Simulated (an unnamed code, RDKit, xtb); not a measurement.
# C2H9NOSi3: which of the isomers drawn lies lowest?, part 2 of 2

A sample of isomers of C2H9NOSi3 is drawn. Aim: find which of them has the lowest free energy at 298.15 K, then its properties. The sample is small against all isomers, and the most stable one of this formula need not be in it.

xtb, the unnamed code and PySCF; isolated molecules. The steps go on from the part before.

## Step 9: The final energy

Each finalist gets a single point at CCSD(T)/def2-SVP + MP2/def2-TZVPP - MP2/def2-SVP.

c345b, CCSD(T)/def2-SVP:

The input, input.yaml:

```yaml
crystal:
  periodic: [false, false, false]
  atoms:
    - {symbol: C, position_ang: [-2.236802, 1.605397, 0.711976]}
    - {symbol: C, position_ang: [-1.563868, 0.390566, -1.984624]}
    - {symbol: "N", position_ang: [-2.353507, 2.602069, 1.296547]}
    - {symbol: O, position_ang: [-0.898088, -0.906707, 0.512972]}
    - {symbol: Si, position_ang: [-2.059489, -0.005678, -0.232817]}
    - {symbol: Si, position_ang: [0.231005, 0.942701, -2.272246]}
    - {symbol: Si, position_ang: [-0.258623, -1.737832, 1.811297]}
    - {symbol: H, position_ang: [-3.381515, -0.677932, -0.138993]}
    - {symbol: H, position_ang: [-1.753092, -0.502500, -2.606876]}
    - {symbol: H, position_ang: [-2.241936, 1.180488, -2.355221]}
    - {symbol: H, position_ang: [1.163981, -0.194338, -2.032926]}
    - {symbol: H, position_ang: [0.583081, 2.065036, -1.356591]}
    - {symbol: H, position_ang: [0.387236, 1.402182, -3.683140]}
    - {symbol: H, position_ang: [0.940001, -2.477914, 1.335712]}
    - {symbol: H, position_ang: [-1.267063, -2.701373, 2.338288]}
    - {symbol: H, position_ang: [0.126273, -0.781234, 2.885095]}
basis:
  gaussian:
    orbitals: def2-SVP
correlation:
  method: ccsd_t
  frozen_orbitals: {"N": 1, Si: 5, O: 1, H: 0, C: 1}
```

Launch:

```sh
dft run input.yaml --threads 4 --pin off --max-ram 7830MiB --events-out events.jsonl --progress --plain --runs-dir runs
```

Output, cut to the lines that bear on the results:

```text
Warning: RAYON_NUM_THREADS=4 ignored (pool sized by the plan → 4); use --threads N
Functional definition: HF
  name "HF"
[...]
1520 factors; integrals over basis functions are off by at most 1.2e-3 eV
[...]
mean field -29300.04012010 eV, -1076.7566141330 hartree, gradient 2.3e-6 eV, S^2 0.000000; 0 other end points of the search recorded, 0 dependent functions left out
19 core orbitals not correlated: weight in the atoms' cores, before any rotation towards them, 1.000 or more for the frozen orbitals, at most 0.000 for the correlated occupied ones
reference -29300.04012010 eV, -1076.7566141330 hartree; 20, 20 occupied and 116, 116 virtual orbitals, 1520 factors
second order -24.33123207 eV of doubles, -0.00000000 eV of singles
cycle   1  -25.26175972 eV  change   -9.3e-1 eV  update   1.3e-1
[...]
cycle   9  -26.30756770 eV  change   -2.7e-5 eV  update   1.7e-5
perturbative correction -0.83014578 eV, -0.0305072946 hartree
Total energy: -29327.17783357 eV, -1077.7539067085 hartree
```

It took 38 s on 4 threads of Arm Neoverse V1, shared host; peak memory 1.3 GiB.

## Step 10: c345b at MP2/def2-TZVPP

The input, input.yaml:

```yaml
crystal:
  periodic: [false, false, false]
  atoms:
    - symbol: C
      position_ang: [-2.236802, 1.605397, 0.711976]
    - symbol: C
      position_ang: [-1.563868, 0.390566, -1.984624]
    - symbol: "N"
      position_ang: [-2.353507, 2.602069, 1.296547]
    - symbol: O
      position_ang: [-0.898088, -0.906707, 0.512972]
    - symbol: Si
      position_ang: [-2.059489, -0.005678, -0.232817]
    - symbol: Si
      position_ang: [0.231005, 0.942701, -2.272246]
    - symbol: Si
      position_ang: [-0.258623, -1.737832, 1.811297]
    - symbol: H
      position_ang: [-3.381515, -0.677932, -0.138993]
    - symbol: H
      position_ang: [-1.753092, -0.502500, -2.606876]
    - symbol: H
      position_ang: [-2.241936, 1.180488, -2.355221]
    - symbol: H
      position_ang: [1.163981, -0.194338, -2.032926]
    - symbol: H
      position_ang: [0.583081, 2.065036, -1.356591]
    - symbol: H
      position_ang: [0.387236, 1.402182, -3.683140]
    - symbol: H
      position_ang: [0.940001, -2.477914, 1.335712]
    - symbol: H
      position_ang: [-1.267063, -2.701373, 2.338288]
    - symbol: H
      position_ang: [0.126273, -0.781234, 2.885095]
basis:
  gaussian:
    orbitals: def2-TZVPP
correlation:
  method: mp2
  frozen_orbitals: {"N": 1, Si: 5, O: 1, H: 0, C: 1}
```

Launch:

```sh
dft run input.yaml --threads 4 --pin off --max-ram 7830MiB --events-out events.jsonl --progress --plain --runs-dir runs
```

Output:

```text
Warning: RAYON_NUM_THREADS=4 ignored (pool sized by the plan → 4); use --threads N
[... 2 set-up lines as earlier in the session ...]
  exchange = exact_x
  correlation = 0
2187 factors; integrals over basis functions are off by at most 7.4e-4 eV
mean field evaluation 1: about -29308.7804 eV, gradient 5.0e1 eV
mean field evaluation 2: about -29309.2412 eV, gradient 5.0e1 eV
mean field evaluation 4: about -29315.2922 eV, gradient 6.7e0 eV
mean field evaluation 8: about -29315.4487 eV, gradient 5.5e-1 eV
mean field -29315.44965661 eV, -1077.3229041549 hartree, gradient 2.3e-6 eV, S^2 0.000000; 0 other end points of the search recorded, 0 dependent functions left out
19 core orbitals not correlated: weight in the atoms' cores, before any rotation towards them, 1.000 or more for the frozen orbitals, at most 0.000 for the correlated occupied ones
reference -29315.44965661 eV, -1077.3229041549 hartree; 20, 20 occupied and 337, 337 virtual orbitals, 2187 factors
second order -30.25262260 eV of doubles, -0.00000000 eV of singles
Total energy: -29345.70227921 eV, -1078.4346675295 hartree
```

It took 14 s on 4 threads of Arm Neoverse V1, shared host; peak memory 1.4 GiB.

## Step 11: c623a at CCSD(T)/def2-SVP

The input, input.yaml:

```yaml
basis:
  gaussian:
    orbitals: def2-SVP
crystal:
  periodic: [false, false, false]
  atoms:
    - symbol: C
      position_ang: [-0.258067, 1.190144, 1.548627]
    - symbol: C
      position_ang: [2.525935, 0.007215, 1.050430]
    - symbol: N
      position_ang: [-1.132751, 1.770709, 1.051991]
    - symbol: O
      position_ang: [1.077821, 0.197634, -1.440319]
    - symbol: Si
      position_ang: [1.157513, 0.235514, 2.314458]
    - symbol: Si
      position_ang: [2.077202, -0.805819, -0.593708]
    - symbol: Si
      position_ang: [-0.180232, 0.670351, -2.420017]
    - symbol: H
      position_ang: [1.595455, 1.020737, 3.499593]
    - symbol: H
      position_ang: [0.588302, -1.066170, 2.755317]
    - symbol: H
      position_ang: [2.981361, 0.990416, 0.837370]
    - symbol: H
      position_ang: [3.311179, -0.607325, 1.529764]
    - symbol: H
      position_ang: [1.410123, -2.116815, -0.334319]
    - symbol: H
      position_ang: [3.327208, -1.041929, -1.371071]
    - symbol: H
      position_ang: [-1.417158, -0.082669, -2.069999]
    - symbol: H
      position_ang: [-0.397744, 2.130627, -2.256155]
    - symbol: H
      position_ang: [0.173104, 0.382740, -3.841535]
correlation:
  method: ccsd_t
  frozen_orbitals: {"N": 1, Si: 5, O: 1, H: 0, C: 1}
```

Launch:

```sh
dft run input.yaml --threads 4 --pin off --max-ram 7830MiB --events-out events.jsonl --progress --plain --runs-dir runs
```

Output, cut to the lines that bear on the results:

```text
Warning: RAYON_NUM_THREADS=4 ignored (pool sized by the plan → 4); use --threads N
[... 2 set-up lines as earlier in the session ...]
[...]
1520 factors; integrals over basis functions are off by at most 1.3e-3 eV
[...]
mean field -29299.99381990 eV, -1076.7549126320 hartree, gradient 1.3e-6 eV, S^2 0.000000; 0 other end points of the search recorded, 0 dependent functions left out
19 core orbitals not correlated: weight in the atoms' cores, before any rotation towards them, 1.000 or more for the frozen orbitals, at most 0.000 for the correlated occupied ones
reference -29299.99381990 eV, -1076.7549126320 hartree; 20, 20 occupied and 116, 116 virtual orbitals, 1520 factors
second order -24.33486113 eV of doubles, -0.00000000 eV of singles
cycle   1  -25.26636417 eV  change   -9.3e-1 eV  update   1.3e-1
[...]
cycle   9  -26.30834009 eV  change   -1.9e-5 eV  update   1.5e-5
perturbative correction -0.83007433 eV, -0.0305046689 hartree
Total energy: -29327.13223431 eV, -1077.7522309667 hartree
```

Wall time 38 s (4 threads of Arm Neoverse V1, shared host); peak memory 1.3 GiB.

## Step 12: Free energies and the winner

Energies in kcal/mol from c345b; G adds the thermal terms to the CCSD(T)/def2-SVP + MP2/def2-TZVPP - MP2/def2-SVP energy. The columns left of the relaxed level are at the tight-binding geometries.

| label | SMILES | spin | GFN2-xTB | HF/STO-3G | r2SCAN-D4/def2-SVP | B3LYP/def2-SVP | HF/def2-SVP | MP2/def2-SVP | CCSD(T)/def2-SVP + MP2/def2-TZVPP - MP2/def2-SVP | G | share at equilibrium | T1 |
| --- | --- | --- | --- | --- | --- | --- | --- | --- | --- | --- | --- | --- |
| c345b | N#C[Si@@H](C[SiH3])O[SiH3] | singlet | 0.0 | 0.0 | 0.0 | 0.0 | 0.0 | 0.0 | 0.0 | 0.0 | 79.7 % | 0.012 |
| c623a | N#C[SiH2]C[SiH2]O[SiH3] | singlet | -1.4 | 4.0 | 0.6 | 1.1 | 1.1 | 1.0 | 0.9 | 0.8 | 20.3 % | 0.012 |
| c701d | C[Si@@H](O[SiH3])[SiH2]C#N | singlet | 4.1 | 0.6 | 4.8 | 2.7 | 5.8 | 6.2 | 4.7 | 4.8 | < 0.1 % | 0.013 |
| c964a | N[Si@@H](C#C[SiH3])O[SiH3] | singlet | -1.5 | 36.8 | 11.3 | 11.0 | 11.9 | 15.5 | 9.1 | 6.9 | < 0.1 % | 0.013 |
| c944a | O=CN1[SiH2]C[SiH2][SiH2]1 | singlet | 8.0 | -6.0 | 1.5 | 9.6 | 21.3 | 16.4 | 19.3 | 24.9 | < 0.1 % | 0.015 |

Lowest found: c345b, `N#C[Si@@H](C[SiH3])O[SiH3]`, a singlet. Bond lengths: C1–N3 1.161 Å, C1–Si5 1.876 Å, C2–Si5 1.863 Å, O4–Si5 1.648 Å, C2–Si6 1.900 Å, O4–Si7 1.669 Å, Si5–H8 1.486 Å, C2–H9 1.105 Å, C2–H10 1.105 Å, Si6–H11 1.490 Å, Si6–H12 1.491 Å, Si6–H13 1.492 Å, Si7–H14 1.487 Å, Si7–H15 1.491 Å, Si7–H16 1.489 Å. Some angles: N3–C1–Si5 179.7°, C1–Si5–C2 108.4°, C1–Si5–O4 107.9°, C2–Si5–O4 110.7°, Si5–C2–Si6 117.1°, Si5–O4–Si7 153.4°, C1–Si5–H8 105.8°, C2–Si5–H8 113.1°, O4–Si5–H8 110.5°, Si5–C2–H9 108.2°.

```xyz
16

C    -2.2368    1.6054    0.7120
C    -1.5639    0.3906   -1.9846
N    -2.3535    2.6021    1.2965
O    -0.8981   -0.9067    0.5130
Si   -2.0595   -0.0057   -0.2328
Si    0.2310    0.9427   -2.2722
Si   -0.2586   -1.7378    1.8113
H    -3.3815   -0.6779   -0.1390
H    -1.7531   -0.5025   -2.6069
H    -2.2419    1.1805   -2.3552
H     1.1640   -0.1943   -2.0329
H     0.5831    2.0650   -1.3566
H     0.3872    1.4022   -3.6831
H     0.9400   -2.4779    1.3357
H    -1.2671   -2.7014    2.3383
H     0.1263   -0.7812    2.8851
```

## Step 13: Results

This closing draws on all 2 parts.

| quantity | value |
| --- | --- |
| lowest structure found | N#C[Si@@H](C[SiH3])O[SiH3], singlet |
| next finalist | N#C[SiH2]C[SiH2]O[SiH3], singlet, 0.8 kcal/mol higher in G |
| share at equilibrium, among the finalists | 79.7 % |
| funnel | 45 starts, 43 minima at GFN2-xTB, 18 screening runs, 6 relaxed, 5 ranked |

**Reading.** `N#C[Si@@H](C[SiH3])O[SiH3]` comes out lowest. Its margin of 0.8 kcal/mol is inside the likely error of CCSD(T)/def2-SVP + MP2/def2-TZVPP - MP2/def2-SVP with harmonic terms (about 1.5 kcal/mol), so the order of the first two is not settled. r2SCAN-D4/def2-SVP, B3LYP/def2-SVP, HF/def2-SVP and MP2/def2-SVP already put its bonding pattern lowest among the structures in one piece; GFN2-xTB favours the singlet N#C[C@H]([SiH3])[SiH2]O[SiH3] (c844b, not a finalist); HF/STO-3G favours the singlet O=CN1[SiH2]C[SiH2][SiH2]1. 11 minima inside the window were never screened. The search is not exhaustive (a finite list of starts, one conformer a finalist), so a lower isomer can't be ruled out. Only 14 drawn patterns were tried, so whole families of isomers are missing, and the result ranks this sample alone. The lowest isomer need not be the one that is made and kept in a bottle, which depends on barriers.
